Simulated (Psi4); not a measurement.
# UMN12-SX/3-21G run of SnH2F (SMILES [F][SnH2])

Aim: the energy difference between two shapes of SnH2F at UMN12-SX/3-21G, from 2 runs. 

The results are computed with Psi4 1.11.

4 further runs of the same task are left out: 3 that didn't finish, 1 set aside as unsound or not needed.

**1. The structure to begin with**

The species is SnH2F (4 atoms), meant as a doublet with charge 0. SMILES: `[F][SnH2]`. Geometry: relaxed at PBE0-D4/def2-TZVP.

Bond lengths: F1–Sn2 1.932 Å, Sn2–H3 1.726 Å, Sn2–H4 1.726 Å. Angles: F1–Sn2–H3 103.3°, F1–Sn2–H4 103.3°, H3–Sn2–H4 113.3°.

**2. The energy at UMN12-SX/3-21G**

File input.in:

```
memory 1.6 GB

molecule system {
  0 2
  F     -1.552600    -0.190000     0.640700
  Sn     0.028300    -0.242200    -0.468300
  H      1.184100    -1.054400     0.524100
  H      0.395700     1.426200    -0.716700
  units angstrom
}

set {
  basis 3-21G
  reference uks
  scf_type pk
}

e_tot, wfn = energy('mn12-sx', return_wfn=True)
print_variables()
```

The run is started by

```
$ psi4 -n 1 input.in input.out
```

input.out:

```text
[...]
  Running in c1 symmetry.
[...]
  Nuclear repulsion =  157.420770853070195
[...]
  Multiplicity = 2
[...]
  Nalpha       = 31
  Nbeta        = 30
[...]
    Number of basis functions: 46
[...]
   @UKS iter   1: -6096.16657230952933   -4.36595e+00   1.56246e-02 DIIS/ADIIS
[...]
   @UKS iter   8: -6096.37844717141252   -8.23711e-08   7.22778e-07 DIIS
[...]
   @S^2 Observed:                7.532901926E-01
[...]
    Orbital Energies [Eh]
    ---------------------
    Alpha Occupied:
       1A   -1028.074826     2A   -151.068241     3A   -140.533162
       4A   -140.532757     5A   -140.532262     6A    -29.342983
       7A    -25.017188     8A    -24.927328     9A    -24.926253
      10A    -24.925134    11A    -17.451365    12A    -17.450524
      13A    -17.450049    14A    -17.449206    15A    -17.449103
      16A     -4.820587    17A     -3.338288    18A     -3.336697
      19A     -3.335344    20A     -1.177727    21A     -1.090010
      22A     -1.087960    23A     -1.086226    24A     -1.084973
      25A     -1.064794    26A     -0.493423    27A     -0.377428
      28A     -0.376001    29A     -0.358985    30A     -0.324837
      31A     -0.204174
[...]
  @UKS Final Energy: -6096.37844717141252
   => Energetics <=
    Nuclear Repulsion Energy =            157.4207708530701950
    One-Electron Energy =               -8726.5089995999114763
    Two-Electron Energy =                2600.2248207183101840
    DFT Exchange-Correlation Energy =    -127.5150391428819461
    Empirical Dispersion Energy =           0.0000000000000000
    VV10 Nonlocal Energy =                  0.0000000000000000
    Total Energy =                      -6096.3784471714125175
[...]
 Multipole Moments:
 ------------------------------------------------------------------------------------
     Multipole            Electronic (a.u.)      Nuclear  (a.u.)        Total (a.u.)
 ------------------------------------------------------------------------------------
 L = 1.  Multiply by 2.5417464519 to convert [e a0] to [Debye]
 Dipole X            :          1.3476059           -0.6954581            0.6521478
 Dipole Y            :         -1.0469190            0.9886506           -0.0582683
 Dipole Z            :         -2.9497962            2.4187411           -0.5310551
 Magnitude           :                                                    0.8430370
[...]
```

Wall time 3.3 s (1 thread of Intel Xeon 6975P-C (Granite Rapids), shared host); peak memory 0.4 GiB.

**3. The distorted shape at the same level**

File fh2sn.dat:

```
memory 1.6 GB

molecule {
  0 2
  F     -1.592613    -0.203304     0.411683
  Sn     0.183508    -0.251523    -0.456673
  H      1.101969    -1.076951     0.602947
  H      0.376551     1.409094    -0.603657
}

set {
  basis     3-21G
  reference uks
  scf_type  pk
}

energy("mn12-sx")
print_variables()
```

The run is started by

```
$ psi4 -n 1 fh2sn.dat fh2sn.out
```

fh2sn.out:

```text
[...]
  Running in c1 symmetry.
[...]
  Nuclear repulsion =  156.039576124530356
[...]
  Multiplicity = 2
[...]
  Nalpha       = 31
  Nbeta        = 30
[...]
    Number of basis functions: 46
[...]
   @UKS iter   1: -6096.16343488398070   -4.32620e+00   1.56536e-02 DIIS/ADIIS
[...]
   @UKS iter   9: -6096.37029819027339   -1.46874e-08   6.05994e-07 DIIS
[...]
   @S^2 Observed:                7.532786800E-01
[...]
    Orbital Energies [Eh]
    ---------------------
    Alpha Occupied:
       1A   -1028.072908     2A   -151.066872     3A   -140.531716
       4A   -140.531270     5A   -140.530687     6A    -29.341823
       7A    -25.004489     8A    -24.926114     9A    -24.925546
      10A    -24.923564    11A    -17.450230    12A    -17.449462
      13A    -17.448770    14A    -17.447993    15A    -17.447814
      16A     -4.819816    17A     -3.337442    18A     -3.335963
      19A     -3.334757    20A     -1.159268    21A     -1.090897
      22A     -1.087233    23A     -1.086321    24A     -1.084104
      25A     -1.065600    26A     -0.500271    27A     -0.377731
      28A     -0.364272    29A     -0.346877    30A     -0.322620
      31A     -0.201153
[...]
  @UKS Final Energy: -6096.37029819027339
   => Energetics <=
    Nuclear Repulsion Energy =            156.0395761245303561
    One-Electron Energy =               -8723.8679998058105411
    Two-Electron Energy =                2598.9870687450184050
    DFT Exchange-Correlation Energy =    -127.5289432540124466
    Empirical Dispersion Energy =           0.0000000000000000
    VV10 Nonlocal Energy =                  0.0000000000000000
    Total Energy =                      -6096.3702981902733882
[...]
 Multipole Moments:
 ------------------------------------------------------------------------------------
     Multipole            Electronic (a.u.)      Nuclear  (a.u.)        Total (a.u.)
 ------------------------------------------------------------------------------------
 L = 1.  Multiply by 2.5417464519 to convert [e a0] to [Debye]
 Dipole X            :          2.3414209           -1.4202954            0.9211255
 Dipole Y            :         -1.0323654            0.9604302           -0.0719353
 Dipole Z            :         -2.6289831            2.2455253           -0.3834578
 Magnitude           :                                                    1.0003433
[...]
```

Run time: 3.6 s. Hardware: 1 thread of Intel Xeon 6975P-C (Granite Rapids), shared host; peak memory 0.41 GiB.

**4. Outcome**

Level: UMN12-SX/3-21G.

| quantity | value |
| --- | --- |
| first shape: total energy | -6096.37845 Eh |
| first shape: dipole moment | 2.14 D |
| first shape: HOMO energy (highest over α and β) | -5.56 eV |
| first shape: LUMO energy (lowest over α and β) | -4.62 eV |
| first shape: ⟨S²⟩ | 0.753 |
| distorted shape: total energy | -6096.37030 Eh |
| distorted shape: dipole moment | 2.54 D |
| distorted shape: HOMO energy (highest over α and β) | -5.47 eV |
| distorted shape: LUMO energy (lowest over α and β) | -4.52 eV |
| distorted shape: ⟨S²⟩ | 0.753 |
| energy change with the atoms displaced | 0.222 eV |

In words: With the atoms displaced the energy rises by 0.22 eV (21.4 kJ/mol). The first shape isn't relaxed at this level, so the change isn't measured from a minimum. Relativity is left out (first shape) although the molecule holds a heavy atom. Relativity is left out (distorted shape) although the molecule holds a heavy atom.
